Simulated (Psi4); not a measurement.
**UM06-HF/aug-cc-pV(D+d)Z (density fitting) run of C2HBF (SMILES [C]#CBF)**

Aim: the energy difference between two shapes of C2HBF at UM06-HF/aug-cc-pV(D+d)Z (density fitting), from 2 runs. 

Program for the calculation: Psi4 1.11.

2 further runs of the same task are left out: 1 that didn't finish, 1 set aside as unsound or not needed.

### Step 1. The system as given

The species is C2HBF (5 atoms), meant as a doublet with charge 0. As SMILES, `[C]#CBF`. The shape is that of a GFN2-xTB optimisation.

Bond lengths: C1–C2 1.204 Å, C2–B3 1.516 Å, B3–F4 1.306 Å, B3–H5 1.173 Å. Angles: C1–C2–B3 174.9°, C2–B3–F4 119.8°, C2–B3–H5 120.8°, F4–B3–H5 119.4°.

### Step 2. The energy at UM06-HF/aug-cc-pV(D+d)Z (density fitting)

c2hbf.json

```json
{
  "schema_name": "qcschema_input",
  "schema_version": 1,
  "molecule": {
    "schema_name": "qcschema_molecule",
    "schema_version": 2,
    "symbols": ["C", "C", "B", "F", "H"],
    "geometry": [2.0002751, -2.0209865, 2.82145559, 0.93736085, -0.76099271, 1.25415454, -0.53549169, 0.61576726, -0.78230882, -2.22003135, -0.6010085, -2.11369646, -0.18211291, 2.76722045, -1.17960484],
    "molecular_charge": 0,
    "molecular_multiplicity": 2,
    "fix_symmetry": "c1"
  },
  "driver": "energy",
  "model": {
    "method": "m06-hf",
    "basis": "aug-cc-pV(D+d)Z"
  },
  "keywords": {
    "reference": "uks"
  }
}
```

Started as:

```sh
psi4 --qcschema c2hbf.json -n 1 --memory 1600MB
```

stdout:

```text
[...]
  Running in c1 symmetry.
[...]
  Nuclear repulsion =   76.928397686709246
[...]
  Multiplicity = 2
[...]
  Nalpha       = 14
  Nbeta        = 13
[...]
    Number of basis functions: 101
[...]
   @DF-UKS iter   1:  -201.23501401431011   -1.00179e+00   4.71421e-03 ADIIS/DIIS
[...]
   @DF-UKS iter  13:  -201.34887000353459   -3.27315e-07   5.12446e-07 DIIS
[...]
   @S^2 Observed:                7.706075554E-01
[...]
    Orbital Energies [Eh]
    ---------------------
    Alpha Occupied:
       1A    -25.949391     2A    -11.064525     3A    -10.993065
       4A     -7.493469     5A     -1.501002     6A     -1.011320
       7A     -0.806249     8A     -0.729000     9A     -0.687784
      10A     -0.684313    11A     -0.584555    12A     -0.525691
      13A     -0.468166    14A     -0.458391
    Alpha Virtual:
      15A     -0.007862    16A     -0.000766    17A      0.007885
      18A      0.013323    19A      0.021054    20A      0.046594
      21A      0.049259    22A      0.076860    23A      0.090444
      24A      0.103086    25A      0.124555    26A      0.132196
[...]
  @DF-UKS Final Energy:  -201.34887000353459
   => Energetics <=
    Nuclear Repulsion Energy =             76.9283976867092463
    One-Electron Energy =                -426.6724933691587012
    Two-Electron Energy =                 149.4028228864827099
    DFT Exchange-Correlation Energy =      -1.0075972075678141
    Empirical Dispersion Energy =           0.0000000000000000
    VV10 Nonlocal Energy =                  0.0000000000000000
    Total Energy =                       -201.3488700035345857
[...]
 Multipole Moments:
 ------------------------------------------------------------------------------------
     Multipole            Electronic (a.u.)      Nuclear  (a.u.)        Total (a.u.)
 ------------------------------------------------------------------------------------
 L = 1.  Multiply by 2.5417464519 to convert [e a0] to [Debye]
 Dipole X            :         -0.9273992            1.1681127            0.2407135
 Dipole Y            :         -0.8214774            1.0368673            0.2153899
 Dipole Z            :         -0.6795306            0.8550670            0.1755364
 Magnitude           :                                                    0.3676259
[...]
```

The result, in JSON:

```text
{
 "driver": "energy",
 "model": {
  "method": "m06-hf",
  "basis": "aug-cc-pV(D+d)Z"
 },
 "success": true,
 "return_result": -201.34887000353459,
 "properties": {
  "calcinfo_nbasis": 101,
  "calcinfo_nmo": 101,
  "calcinfo_nalpha": 14,
  "calcinfo_nbeta": 13,
  "calcinfo_natom": 5,
  "nuclear_repulsion_energy": 76.92839768670925,
  "return_energy": -201.34887000353459,
  "scf_one_electron_energy": -426.6724933691587,
  "scf_two_electron_energy": 149.4028228864827,
  "scf_xc_energy": -1.0075972075678141,
  "scf_dipole_moment": [0.24071347228919526, 0.21538990711177974, 0.1755364218927773],
  "scf_total_energy": -201.34887000353459,
  "scf_iterations": 13
 }
}
```

Run time: 12 s. Hardware: 1 thread of Intel Xeon 6975P-C (Granite Rapids), shared host; peak memory 1 GiB.

### Step 3. The distorted shape at the same level

input.inp

```
memory 1600 MB

molecule {
  0 2
  C      1.041950    -1.089043     1.493484
  C      0.544589    -0.397901     0.638615
  B     -0.308906     0.348372    -0.411360
  F     -1.174212    -0.298424    -1.136215
  H     -0.144210     1.461915    -0.643221
  symmetry c1
}

set basis aug-cc-pV(D+d)Z
set reference uks

e_tot, wfn = energy('m06-hf', return_wfn=True)
```

Started as:

```sh
psi4 input.inp input.out -n 1
```

input.out:

```text
[...]
  Running in c1 symmetry.
[...]
  Nuclear repulsion =   76.625444952810469
[...]
  Multiplicity = 2
[...]
  Nalpha       = 14
  Nbeta        = 13
[...]
    Number of basis functions: 101
[...]
   @DF-UKS iter   1:  -201.23932994024017   -1.02168e+00   4.57954e-03 DIIS/ADIIS
[...]
   @DF-UKS iter  14:  -201.34753793441527   -6.69895e-08   7.98424e-07 DIIS
[...]
   @S^2 Observed:                7.700409576E-01
[...]
    Orbital Energies [Eh]
    ---------------------
    Alpha Occupied:
       1A    -25.951452     2A    -11.063418     3A    -10.995072
       4A     -7.495450     5A     -1.504630     6A     -1.008727
       7A     -0.807348     8A     -0.730417     9A     -0.688654
      10A     -0.685615    11A     -0.584099    12A     -0.526223
      13A     -0.465653    14A     -0.457316
    Alpha Virtual:
      15A     -0.008138    16A     -0.000846    17A      0.007568
      18A      0.013157    19A      0.021765    20A      0.046503
      21A      0.049234    22A      0.077049    23A      0.090267
      24A      0.102722    25A      0.123940    26A      0.131727
[...]
  @DF-UKS Final Energy:  -201.34753793441527
   => Energetics <=
    Nuclear Repulsion Energy =             76.6254449528104686
    One-Electron Energy =                -426.0489958623331290
    Two-Electron Energy =                 149.0838657342638953
    DFT Exchange-Correlation Energy =      -1.0078527591565267
    Empirical Dispersion Energy =           0.0000000000000000
    VV10 Nonlocal Energy =                  0.0000000000000000
    Total Energy =                       -201.3475379344152714
[...]
 Multipole Moments:
 ------------------------------------------------------------------------------------
     Multipole            Electronic (a.u.)      Nuclear  (a.u.)        Total (a.u.)
 ------------------------------------------------------------------------------------
 L = 1.  Multiply by 2.5417464519 to convert [e a0] to [Debye]
 Dipole X            :         -0.9735383            1.1482180            0.1746797
 Dipole Y            :         -0.7643042            1.0022889            0.2379848
 Dipole Z            :         -0.6683657            0.8406009            0.1722353
 Magnitude           :                                                    0.3417817
[...]
```

Run time: 13 s. Hardware: 1 thread of Intel Xeon 6975P-C (Granite Rapids), shared host; peak memory 1 GiB.

### Step 4. Results

At UM06-HF/aug-cc-pV(D+d)Z (density fitting):

```
                                           quantity          value
                          first shape: total energy  -201.34887 Eh
                         first shape: dipole moment         0.93 D
    first shape: HOMO energy (highest over α and β)      -11.82 eV
     first shape: LUMO energy (lowest over α and β)       -4.14 eV
                                  first shape: ⟨S²⟩          0.771
                      distorted shape: total energy  -201.34754 Eh
                     distorted shape: dipole moment         0.87 D
distorted shape: HOMO energy (highest over α and β)      -11.79 eV
 distorted shape: LUMO energy (lowest over α and β)       -3.99 eV
                              distorted shape: ⟨S²⟩          0.770
             energy change with the atoms displaced       0.036 eV
```

In words: With the atoms displaced the energy rises by 0.04 eV (3.5 kJ/mol). The first shape isn't relaxed at this level, so the change isn't measured from a minimum.
